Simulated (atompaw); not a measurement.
# A PAW (atompaw) potential for magnesium, from input to tests

Do these settings give a usable potential? It is generated, then checked for scattering, ghosts and hardness.

Method: atompaw 4.2.0.5, LDA (PW92), scalar-relativistic.

**1. The design**

The settings as typed:

* element: magnesium (Mg, Z = 12)
* type: PAW
* frozen core: [He]
* valence charge: 10
* reference configuration: 2s2 2p6 3s1 3p1
* partial waves: 2s (bound): rc 1.10 bohr; 3s (bound): rc 1.30 bohr; 2p (bound): rc 0.95 bohr; 3p (bound): rc 1.15 bohr; 3d channel at -0.05 Ry: rc 1.30 bohr
* local potential: vpsmatchnc scheme with l = 3 at 0 Ry, radius 0.95 bohr
* core correction: smooth core density matched at 0.90 bohr
* augmentation charge: sinc compensation charge, radius 1.15 bohr; PAW radius 1.30 bohr; waves and projectors: custom polynom2 7 10 vanderbiltortho

The outer shells as boxes (Hund's rule for the drawing; the calculation is spin-unpolarised):

```
[He] core
2s [↑↓]
2p [↑↓][↑↓][↑↓]
3s [↑ ]
3p [↑ ][  ][  ]
```

**2. Generation**

Input file Mg.input:

```
Mg 12
LDA-PW scalarrelativistic loggrid 1500 logderivrange -8 5 326
3 3 0 0 0 0
3 0 1
3 1 1
0 0 0
c
v
v
v
v
2
1.30 1.15 0.95 0.90
n
n
y
-0.05
n
custom polynom2 7 10 vanderbiltortho sinc
3 0 vpsmatchnc
1.10
1.30
0.95
1.15
1.30
PWSCFOUT
UPFDX 0.0125d0 UPFXMIN -7.d0 UPFZMESH 12.d0
END
```

Run with:

```console
$ atompaw < Mg.input > Mg.log
```

Output in the file Mg (summary file):

```text
 Completed calculations for Mg (AE)

 Exchange-correlation type: LDA, Perdew-Wang correlation

 Radial integration grid is logarithmic 
 r0 =   6.5145318E-04 h =   7.8174382E-03   n =      1500 rmax =   8.0000000E+01

 Scalar relativistic calculation

 AEatom converged in  30 iterations
   nz     =  12.00
   delta  =       3.198006825597E-17

 All Electron Orbital energies:         
  n  l      occupancy      energy
  1  0      2.0000000E+00 -9.2279111E+01
  2  0      2.0000000E+00 -5.9799743E+00
  3  0      1.0000000E+00 -4.2373448E-01
  2  1      6.0000000E+00 -3.5848592E+00
  3  1      1.0000000E+00 -1.5626788E-01

 Total energy
   Total                    :     -398.65367782822136

 ---
 Completed calculations for Mg (SC)

 Exchange-correlation type: LDA, Perdew-Wang correlation

 Radial integration grid is logarithmic 
 r0 =   6.5145318E-04 h =   7.8174382E-03   n =      1500 rmax =   8.0000000E+01

 Scalar relativistic calculation

 SCatom converged in   2 iterations
   nz     =  12.00
   delta  =       1.055704008048E-17

 Valence Electron Orbital energies:         
  n  l      occupancy      energy
   2  0      2.0000000E+00 -5.9799743E+00
   3  0      1.0000000E+00 -4.2373448E-01
   2  1      6.0000000E+00 -3.5848592E+00
   3  1      1.0000000E+00 -1.5626788E-01

 Total energy
   Total                    :     -398.65367782837279
   Valence                  :     -139.34899069450151

 PAW parameters: 
       lmax =            2
         rc =    1.3093946162118042     
        irc =          974
   rc_shape =    1.1553688038296428     
    rc_vloc =   0.95014748466531818     
    rc_core =   0.89951577146663542     
   Vloc: VPS match (norm-conservation) with l= 3;e=   0.0000E+00
   Projector type: improved polynomial pseudization + Vanderbilt ortho.
   Sinc^2 compensation charge shape zeroed at   1.1554E+00

 Number of basis functions     5
 No.   n  nodes  l      Energy         Cp coeff         Occ
  1    2    1    0   -0.5979974E+01  0.4182862E+00  0.2000000E+01
  2    3    2    0   -0.4237345E+00  0.1056782E+02  0.1000000E+01
  3    2    0    1   -0.3584859E+01 -0.3890154E+01  0.6000000E+01
  4    3    1    1   -0.1562679E+00  0.1009575E+04  0.1000000E+01
  5  999    0    2   -0.5000000E-01 -0.3288954E+02  0.0000000E+00

 Eigenvalues of overlap operator (in the basis of projectors):
    1        1.39369940E+00
    2        2.83727115E+00
    3        9.57715064E+02
    4        1.05358901E+04
    5        5.42832876E+11

 Orbital leakage outside PAW augmentation regions
   orb  is_core?  %out_of_sphere
   1 0    T           0.00
   2 0    F           4.57
   3 0    F          96.03
   2 1    F           6.58
   3 1    F          98.27

 Summary of PAW energies
   Total valence energy     :   -138.52998095970540
   Smooth energy            :     22.29363439043135
   One center               :   -160.82361535013675
   Smooth kinetic           :     24.35725663187050
   Vloc energy              :     -9.32474149279764
   Smooth exch-corr         :     -5.75636566322622
   One-center xc            :    -25.09461665983638
```

Run time: 2.9 s. Hardware: 1 thread of Intel Xeon Platinum 8259CL at 2.50GHz, shared host.

All-electron and pseudo partial waves u(r) = r·R(r), from the program's wave files:

| r (bohr) | 2s AE | 2s PS |
| --- | --- | --- |
| 0.050 | -0.5351 | 0.1203 |
| 0.100 | -0.4853 | 0.2383 |
| 0.150 | -0.2035 | 0.3516 |
| 0.200 | 0.1386 | 0.4587 |
| 0.250 | 0.4604 | 0.5579 |
| 0.300 | 0.7288 | 0.6483 |
| 0.350 | 0.9343 | 0.7288 |
| 0.400 | 1.0795 | 0.7987 |
| 0.450 | 1.1716 | 0.8572 |
| 0.500 | 1.2201 | 0.9035 |
| 0.550 | 1.2338 | 0.9366 |
| 0.600 | 1.2209 | 0.9565 |
| 0.650 | 1.1884 | 0.9633 |
| 0.700 | 1.1419 | 0.9582 |
| 0.750 | 1.0858 | 0.9427 |
| 0.800 | 1.0240 | 0.9190 |
| 0.850 | 0.9590 | 0.8885 |
| 0.900 | 0.8929 | 0.8517 |
| 0.950 | 0.8272 | 0.8083 |
| 1.000 | 0.7632 | 0.7576 |
| 1.050 | 0.7016 | 0.7011 |
| 1.100 | 0.6429 | 0.6429 |
| 1.150 | 0.5875 | 0.5875 |
| 1.200 | 0.5355 | 0.5355 |
| 1.250 | 0.4872 | 0.4872 |
| 1.300 | 0.4422 | 0.4422 |

**3. Scattering by logarithmic derivatives**

Taken from the files of the generation run. The phase is arctan(r·u′/u) with u = r·R, unwrapped, with energies in Ry. A pole is an energy at which the radial function vanishes at the test radius. The pseudo phase is shifted by a multiple of π to meet the all-electron one at the reference energy. Levels narrower than the energy grid can be missing from the poles. The last column is the largest difference on the grid between −1 and +1 Ry.

| channel | radius (bohr) | reference (Ry) | poles AE | poles PS | window around the reference with phases within 0.05 rad (Ry) | largest difference near zero (rad) |
| --- | --- | --- | --- | --- | --- | --- |
| s | 1.31 | -0.42 | -5.09 | -5.10 | below 3.1 | 0.002 |
| p | 1.31 | -0.16 | -2.72 | -2.72 | below 2.6 | 0.002 |
| d | 1.31 | -0.05 | none | 0.14 | below 0.1 | 3.140 |

Phases (rad) along the scan:

| E (Ry) | d AE | d PS | s AE | s PS |
| --- | --- | --- | --- | --- |
| -8.00 | 1.322 | 1.332 | 1.069 | 1.063 |
| -7.52 | 1.316 | 1.325 | 0.944 | 0.937 |
| -7.04 | 1.309 | 1.318 | 0.652 | 0.644 |
| -6.56 | 1.302 | 1.310 | -0.186 | -0.192 |
| -6.08 | 1.294 | 1.302 | -1.100 | -1.100 |
| -5.60 | 1.285 | 1.292 | -1.427 | -1.427 |
| -5.12 | 1.276 | 1.282 | -1.566 | -1.566 |
| -4.64 | 1.265 | 1.271 | -1.643 | -1.644 |
| -4.16 | 1.254 | 1.259 | -1.695 | -1.696 |
| -3.68 | 1.241 | 1.246 | -1.734 | -1.735 |
| -3.20 | 1.227 | 1.230 | -1.766 | -1.767 |
| -2.72 | 1.210 | 1.213 | -1.794 | -1.795 |
| -2.24 | 1.192 | 1.194 | -1.821 | -1.822 |
| -1.76 | 1.171 | 1.172 | -1.848 | -1.849 |
| -1.28 | 1.146 | 1.147 | -1.875 | -1.875 |
| -0.80 | 1.117 | 1.117 | -1.904 | -1.904 |
| -0.32 | 1.083 | 1.083 | -1.936 | -1.936 |
| 0.16 | 1.041 | -2.090 | -1.971 | -1.972 |
| 0.64 | 0.990 | -2.149 | -2.012 | -2.013 |
| 1.12 | 0.924 | -2.209 | -2.060 | -2.063 |
| 1.60 | 0.840 | -2.284 | -2.118 | -2.124 |
| 2.08 | 0.728 | -2.377 | -2.190 | -2.201 |
| 2.56 | 0.577 | -2.496 | -2.280 | -2.303 |
| 3.04 | 0.372 | -2.647 | -2.397 | -2.440 |
| 3.52 | 0.106 | -2.834 | -2.550 | -2.630 |
| 4.00 | -0.203 | -3.055 | -2.748 | -2.888 |
| 4.48 | -0.503 | -3.294 | -2.995 | -3.210 |
| 4.96 | -0.753 | -3.526 | -3.272 | -3.546 |

**4. Cutoff and ghost test in a Bessel basis**

This step uses the generator's waves and projectors in a separate script. Basis: spherical Bessel functions vanishing at 20 bohr, q² up to the cutoff; potential fixed at the reference.

Even at 400 Ry an occupied level stays 106 mRy from its reference, so no cutoffs are read. The ghost test is not conclusive.

**5. Results**

| quantity | value |
| --- | --- |
| cutoffs | not determined |
| bound ghosts | not determined |
| largest phase difference near zero energy, channels read | 3.140 rad |
| lowest eigenvalue of the overlap (Bessel basis) | 0.688 (p) |
| share of valence orbitals outside the PAW sphere | 2s 5 %, 3s 96 %, 2p 7 %, 3p 98 % |
| UPF file | written |

Even at 400 Ry an occupied level stays 106 mRy from its reference, so no cutoffs are read. Ghosts could not be judged. Of the channels read, d scatters worst near zero energy, by up to 3.14 rad (at the energies tabulated). A step near π is an extra or missing state, not a misfit of shape. The pseudo curves have a pole with no partner nearby in the atom's: d at 0.14 Ry. At positive energy that is a spurious or a displaced resonance.
